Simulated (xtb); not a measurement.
# C2H6BBrCl− (SMILES [BH3-]C(Br)CCl): GFN2-xTB

Wanted: a geometry optimisation of C2H6BBrCl−. 

The results are computed with xtb 6.7.1.

7 further runs of the same task are left out: 7 set aside as unsound or not needed.

## 1. The structure to begin with

The species is C2H6BBrCl− (11 atoms), meant as a singlet with charge -1. SMILES: `[BH3-]C(Br)CCl`. Geometry: relaxed at GFN2-xTB. This is one conformer, not always the lowest. The run starts from this shape.

Bond lengths: B1–C2 1.667 Å, C2–Br3 1.970 Å, C2–C4 1.482 Å, C4–Cl5 1.830 Å, B1–H6 1.206 Å, B1–H7 1.211 Å, B1–H8 1.218 Å, C2–H9 1.092 Å, C4–H10 1.090 Å, C4–H11 1.090 Å. Some angles: B1–C2–Br3 112.1°, B1–C2–C4 109.5°, Br3–C2–C4 108.8°, C2–C4–Cl5 115.7°, B1–C2–H9 111.5°, Br3–C2–H9 103.5°, C4–C2–H9 111.2°, C2–B1–H6 108.9°, C2–B1–H7 109.6°, C2–B1–H8 105.7°.

## 2. A structure relaxation at GFN2-xTB

The input, geom.xyz:

```xyz
11

B     -1.00097000    -0.14193000     1.01473000
C      0.13239000     0.57138000     0.02252000
Br     1.66940000     1.27154000     1.03648000
C      0.62222000    -0.42070000    -0.96366000
Cl     1.64288000     0.25184000    -2.32567000
H     -1.34516000     0.65564000     1.85090000
H     -0.53158000    -1.13888000     1.51719000
H     -1.93658000    -0.43252000     0.29080000
H     -0.27034000     1.45616000    -0.47446000
H     -0.22610000    -0.88468000    -1.46589000
H      1.24384000    -1.18786000    -0.50293000
```

The run is started by

```sh
$ xtb geom.xyz --opt vtight --gfn 2 --chrg -1 > out.txt
```

Log:

```text
* xtb version 6.7.1
   ID    Z sym.   atoms
    1    5 B      1
    2    6 C      2, 4
    3   35 Br     3
    4   17 Cl     5
    5    1 H      6-11

           -------------------------------------------------
          |                Calculation Setup                |
           -------------------------------------------------

          program call               : xtb geom.xyz --opt vtight --gfn 2 --chrg -1
          coordinate file            : geom.xyz
          omp threads                :                     1

           -------------------------------------------------
          |                 G F N 2 - x T B                 |
           -------------------------------------------------

      * Hamiltonian:
        H0-scaling (s, p, d)           1.850000    2.230000    2.230000
        zeta-weighting                 0.500000
      * Dispersion:
        s8                             2.700000
        a1                             0.520000
        a2                             5.000000
        s9                             5.000000
      * Repulsion:
        kExp                           1.500000    1.000000
        rExp                           1.000000
      * Coulomb:
        alpha                          2.000000
        third order                    shell-resolved
        anisotropic                    true
        a3                             3.000000
        a5                             4.000000
        cn-shift                       1.200000
        cn-exp                         4.000000
        max-rad                        5.000000

          ...................................................
          :                      SETUP                      :
          :.................................................:
          :  # basis functions                  38          :
          :  # atomic orbitals                  36          :
          :  # shells                           18          :
          :  # electrons                        32          :
          :  max. iterations                   250          :
          :  Hamiltonian                  GFN2-xTB          :
          :  restarted?                      false          :
          :  GBSA solvation                  false          :
          :  PC potential                    false          :
          :  electronic temp.          300.0000000     K    :
          :  accuracy                    1.0000000          :
          :  -> integral cutoff          0.2500000E+02      :
          :  -> integral neglect         0.1000000E-07      :
          :  -> SCF convergence          0.1000000E-05 Eh   :
          :  -> wf. convergence          0.1000000E-03 e    :
          :  Broyden damping             0.4000000          :
          :  net charge                         -1          :
          :  unpaired electrons                  0          :
          ...................................................

 iter      E             dE          RMSdq      gap      omega  full diag
   1    -17.3464400 -0.173464E+02  0.789E+00    5.01       0.0  T
   2    -17.5290600 -0.182620E+00  0.524E+00    4.86       1.0  T
   3    -17.5423451 -0.132851E-01  0.250E+00    4.77       1.0  T
[... 12 lines of this table left out ...]
  16    -17.5526495  0.632774E-09  0.412E-04    4.50      73.2  T

   *** convergence criteria satisfied after 16 iterations ***

         #    Occupation            Energy/Eh            Energy/eV
      -------------------------------------------------------------
         1        2.0000           -0.9270632             -25.2267
       ...           ...                  ...                  ...
        10        2.0000           -0.2895589              -7.8793
        11        2.0000           -0.2850345              -7.7562
        12        2.0000           -0.2600369              -7.0760
[... 8 lines of this table left out ...]
        21                          0.1577461               4.2925
       ...                                ...                  ...
        36                          0.6018737              16.3778
      -------------------------------------------------------------
                  HL-Gap            0.1653964 Eh            4.5007 eV
             Fermi-level           -0.1366525 Eh           -3.7185 eV

 SCC (total)                   0 d,  0 h,  0 min,  0.008 sec
 SCC setup                      ...        0 min,  0.000 sec (  1.035%)
 Dispersion                     ...        0 min,  0.000 sec (  0.503%)
 classical contributions        ...        0 min,  0.000 sec (  0.188%)
 integral evaluation            ...        0 min,  0.001 sec ( 13.938%)
 iterations                     ...        0 min,  0.005 sec ( 56.850%)
 molecular gradient             ...        0 min,  0.002 sec ( 26.545%)
 printout                       ...        0 min,  0.000 sec (  0.862%)

[... 3 lines left out ...]
         :: total energy             -17.445991046284 Eh    ::
[... 39 lines left out ...]
          :   energy convergence         0.1000000E-06 Eh   :
          :   grad. convergence          0.2000000E-03 Eh/α :
[... 26 lines left out ...]
 * total energy  :   -17.4459910 Eh     change       -0.1839101E-08 Eh
[... 16 lines left out ...]
 * total energy  :   -17.4459916 Eh     change       -0.5359887E-06 Eh
[... 16 lines left out ...]
 * total energy  :   -17.4459920 Eh     change       -0.4163332E-06 Eh
[... 15 lines left out ...]
 * total energy  :   -17.4459922 Eh     change       -0.2315655E-06 Eh
[... 15 lines left out ...]
 * total energy  :   -17.4459924 Eh     change       -0.1578539E-06 Eh
[... 15 lines left out ...]
 * total energy  :   -17.4459925 Eh     change       -0.8800881E-07 Eh
[... 4 lines left out ...]
   *** GEOMETRY OPTIMIZATION CONVERGED AFTER 6 ITERATIONS ***
[... 2 lines left out ...]
 total energy gain   :        -0.0000014 Eh       -0.0009 kcal/mol
[... 15 lines left out ...]
 final structure:
[... 38 lines left out ...]
          |                Final Singlepoint                |
[... 18 lines left out ...]
          :  -> SCF convergence          0.1000000E-05 Eh   :
          :  -> wf. convergence          0.1000000E-03 e    :
[... 10 lines left out ...]
   *** convergence criteria satisfied after 3 iterations ***
[... 16 lines left out ...]
 SCC (total)                   0 d,  0 h,  0 min,  0.005 sec
 SCC setup                      ...        0 min,  0.000 sec (  1.177%)
 Dispersion                     ...        0 min,  0.000 sec (  0.531%)
 classical contributions        ...        0 min,  0.000 sec (  0.223%)
 integral evaluation            ...        0 min,  0.001 sec ( 22.609%)
 iterations                     ...        0 min,  0.001 sec ( 25.834%)
 molecular gradient             ...        0 min,  0.002 sec ( 47.804%)
 printout                       ...        0 min,  0.000 sec (  1.679%)

         :::::::::::::::::::::::::::::::::::::::::::::::::::::
         ::                     SUMMARY                     ::
         :::::::::::::::::::::::::::::::::::::::::::::::::::::
         :: total energy             -17.445992477989 Eh    ::
         :: gradient norm              0.000073640470 Eh/a0 ::
         :: HOMO-LUMO gap              4.502657296116 eV    ::
         ::.................................................::
         :: SCC energy               -17.552673682083 Eh    ::
         :: -> isotropic ES            0.138911975767 Eh    ::
         :: -> anisotropic ES         -0.000728364827 Eh    ::
         :: -> anisotropic XC         -0.013246500826 Eh    ::
         :: -> dispersion             -0.010693959075 Eh    ::
         :: repulsion energy           0.106681204094 Eh    ::
         :: add. restraining           0.000000000000 Eh    ::
         :: total charge              -1.000000000000 e     ::
         :::::::::::::::::::::::::::::::::::::::::::::::::::::

           -------------------------------------------------
          |                Property Printout                |
           -------------------------------------------------

    * Orbital Energies and Occupations

         #    Occupation            Energy/Eh            Energy/eV
      -------------------------------------------------------------
         1        2.0000           -0.9271202             -25.2282
       ...           ...                  ...                  ...
         4        2.0000           -0.4269800             -11.6187
         5        2.0000           -0.3886190             -10.5749
         6        2.0000           -0.3724399             -10.1346
[... 20 lines of this table left out ...]
        27                          0.2416932               6.5768
       ...                                ...                  ...
        36                          0.6023928              16.3919
      -------------------------------------------------------------
                  HL-Gap            0.1654696 Eh            4.5027 eV
             Fermi-level           -0.1365808 Eh           -3.7166 eV

     #   Z          covCN         q      C6AA      α(0)
     1   5 B        3.664     0.205    19.027     7.085
     2   6 C        3.706    -0.009    20.889     6.533
     3  35 Br       1.035    -0.284   193.003    22.400
[... 7 lines of this table left out ...]
    11   1 H        0.925     0.036     2.502     2.474

 Mol. C6AA /au·bohr⁶  :       2939.377683
 Mol. C8AA /au·bohr⁸  :      96782.714735
 Mol. α(0) /au        :         84.221614

Wiberg/Mayer (AO) data.
largest (>0.10) Wiberg bond orders for each atom

 ---------------------------------------------------------------------------
     #   Z sym  total        # sym  WBO       # sym  WBO       # sym  WBO
 ---------------------------------------------------------------------------
     1   5 B    3.593 --     6 H    0.931     7 H    0.929     8 H    0.905
                             2 C    0.774
     2   6 C    3.772 --     4 C    1.075     9 H    0.978     3 Br   0.894
                             1 B    0.774
     3  35 Br   0.944 --     2 C    0.894
     4   6 C    3.920 --     2 C    1.075    11 H    0.982    10 H    0.975
                             5 Cl   0.857
     5  17 Cl   0.940 --     4 C    0.857
     6   1 H    0.948 --     1 B    0.931
     7   1 H    0.939 --     1 B    0.929
     8   1 H    0.931 --     1 B    0.905
     9   1 H    1.000 --     2 C    0.978
    10   1 H    0.999 --     4 C    0.975
    11   1 H    0.999 --     4 C    0.982
 ---------------------------------------------------------------------------

Topologies differ in total number of bonds
Writing topology from bond orders to xtbtopo.mol

molecular dipole:
                 x           y           z       tot (Debye)
 q only:       -0.278      -0.632      -0.714
   full:       -1.168      -1.135      -1.325       5.336
molecular quadrupole (traceless):
                xx          xy          yy          xz          yz          zz
 q only:       -3.063      -4.981       7.135       7.049       0.253      -4.072
  q+dip:       -7.776     -12.479      11.120       4.617      -2.434      -3.344
   full:       -7.169     -11.380      10.285       4.332      -2.492      -3.116

           -------------------------------------------------
          |                Geometry Summary                 |
           -------------------------------------------------

      molecular mass/u    :      156.2366097
   center of mass at/Å    :        1.1939723       0.7012054       0.0071378
  moments of inertia/u·Å² :        0.1572129E+03   0.3474042E+03   0.4841092E+03
rotational constants/cm⁻¹ :        0.1072281E+00   0.4852455E-01   0.3482196E-01

 * 8 selected distances

     #   Z          #   Z                                           value/Å
     2   6 C        3  35 Br                                      1.9699264 (max)
     2   6 C        4   6 C                                       1.4822381
     1   5 B        6   1 H                                       1.2055153
     1   5 B        7   1 H                                       1.2109955
     1   5 B        8   1 H                                       1.2179547
     2   6 C        9   1 H                                       1.0919094
     4   6 C       10   1 H                                       1.0895741 (min)
     4   6 C       11   1 H                                       1.0896290

 * 4 distinct bonds (by element types)

   Z      Z             #   av. dist./Å        max./Å        min./Å
   1 H    5 B           3     1.2114885     1.2179547     1.2055153
   1 H    6 C           3     1.0903708     1.0919094     1.0895741
   6 C    6 C           1     1.4822381     1.4822381     1.4822381
   6 C   35 Br          1     1.9699264     1.9699264     1.9699264

optimized geometry written to: xtbopt.xyz

           -------------------------------------------------
          | TOTAL ENERGY              -17.445992477989 Eh   |
          | GRADIENT NORM               0.000073640470 Eh/α |
          | HOMO-LUMO GAP               4.502657296116 eV   |
           -------------------------------------------------

------------------------------------------------------------------------
------------------------------------------------------------------------
 total:
 * wall-time:     0 d,  0 h,  0 min,  0.058 sec
 *  cpu-time:     0 d,  0 h,  0 min,  0.058 sec
 * ratio c/w:     1.000 speedup
 SCF:
 * wall-time:     0 d,  0 h,  0 min,  0.008 sec
 *  cpu-time:     0 d,  0 h,  0 min,  0.008 sec
 * ratio c/w:     1.000 speedup
 ANC optimizer:
 * wall-time:     0 d,  0 h,  0 min,  0.040 sec
 *  cpu-time:     0 d,  0 h,  0 min,  0.040 sec
 * ratio c/w:     1.000 speedup
```

Standard error:

```text
normal termination of xtb
```

Wall time 0.084 s (1 thread of Intel Xeon at 2.70GHz, shared host).

Step by step:

```csv
step,energy from the first frame kept (eV)
0,0.0000
1,0.0000
2,0.0000
3,0.0000
4,0.0000
5,0.0000
```

After the run. Bond lengths: B1–C2 1.666 Å, C2–Br3 1.970 Å, C2–C4 1.482 Å, C4–Cl5 1.829 Å, B1–H6 1.206 Å, B1–H7 1.211 Å, B1–H8 1.218 Å, C2–H9 1.092 Å, C4–H10 1.090 Å, C4–H11 1.090 Å. Some angles: B1–C2–Br3 112.1°, B1–C2–C4 109.5°, Br3–C2–C4 108.8°, C2–C4–Cl5 115.7°, B1–C2–H9 111.6°, Br3–C2–H9 103.5°, C4–C2–H9 111.2°, C2–B1–H6 109.0°, C2–B1–H7 109.6°, C2–B1–H8 105.7°.

## 3. Summary of results

At GFN2-xTB:

| quantity | value |
| --- | --- |
| total energy at the end | -17.44599 Eh |
| HOMO energy | -5.97 eV |
| LUMO energy | -1.47 eV |
| HOMO–LUMO gap | 4.50 eV |
| dispersion energy | -28.08 kJ/mol |
| mean polarisability (D4 model) | 84.2 bohr³ |

What this shows: At the final geometry: Bond lengths: B1–C2 1.666 Å, C2–Br3 1.970 Å, C2–C4 1.482 Å, C4–Cl5 1.829 Å, B1–H6 1.206 Å, B1–H7 1.211 Å, B1–H8 1.218 Å, C2–H9 1.092 Å, C4–H10 1.090 Å, C4–H11 1.090 Å. Some angles: B1–C2–Br3 112.1°, B1–C2–C4 109.5°, Br3–C2–C4 108.8°, C2–C4–Cl5 115.7°, B1–C2–H9 111.6°, Br3–C2–H9 103.5°, C4–C2–H9 111.2°, C2–B1–H6 109.0°, C2–B1–H7 109.6°, C2–B1–H8 105.7°. The optimisation took 6 steps and changed the energy by -0.000 eV. Mulliken charges run from -0.30 on Cl5 to +0.20 on B1.
